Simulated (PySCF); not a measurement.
# C3H7NSi2: the cost of one run

The runs use PySCF 2.14.0, with density-fitted response routines of our own; the level of theory stands in each step. All values are computed, except where a source is named. Atoms count from 0, in the outputs and in this text.

## (1) The molecule as given

13 atoms, charge 0, multiplicity 1; geometry from: GFN2-xTB. The atoms were then displaced at random by about 0.01 Å, so the start is not that level's minimum.

Bonds of the start (Å): N0–C1 1.12, C1–C2 1.40, C2–Si3 1.88, C2–C4 1.36, C4–Si5 1.87, Si3–H6 1.46, Si3–H7 1.46, Si3–H8 1.50, C4–H9 1.09, Si5–H10 1.48, Si5–H11 1.46, Si5–H12 1.45.

## (2) Optimising the geometry at PBE0-D3(BJ)/def2-SVP

The job: settings as JSON, then the geometry in Å.

```
{"job": {"xc": "PBE0", "basis": "def2-SVP", "d3": "d3bj", "grid": 1, "shake": 0.01, "kind": "geom"}, "charge": 0, "multiplicity": 1}
N     -2.343520     2.519340     0.062700
C     -1.596660     1.690950     0.033980
C     -0.683650     0.634500     0.006920
Si    -1.397510    -1.091360     0.178320
C      0.639200     0.913200    -0.128380
Si     2.057100    -0.312910    -0.158640
H     -0.662140    -1.832370     1.193390
H     -1.329040    -1.743080    -1.130070
H     -2.827330    -0.926430     0.607240
H      0.916430     1.965860    -0.192560
H      2.422700    -0.646570     1.232600
H      1.657300    -1.527050    -0.863910
H      3.152930     0.339020    -0.851920
```

Command:

```
OMP_NUM_THREADS=1 python probes_run.py task.json out
```

This one command runs all jobs of the session in turn.

Q: Estimate the wall time and peak memory of this first job on 1 thread of Arm Neoverse N1, shared host.

About 57 s, with a peak of 0.5 GiB.
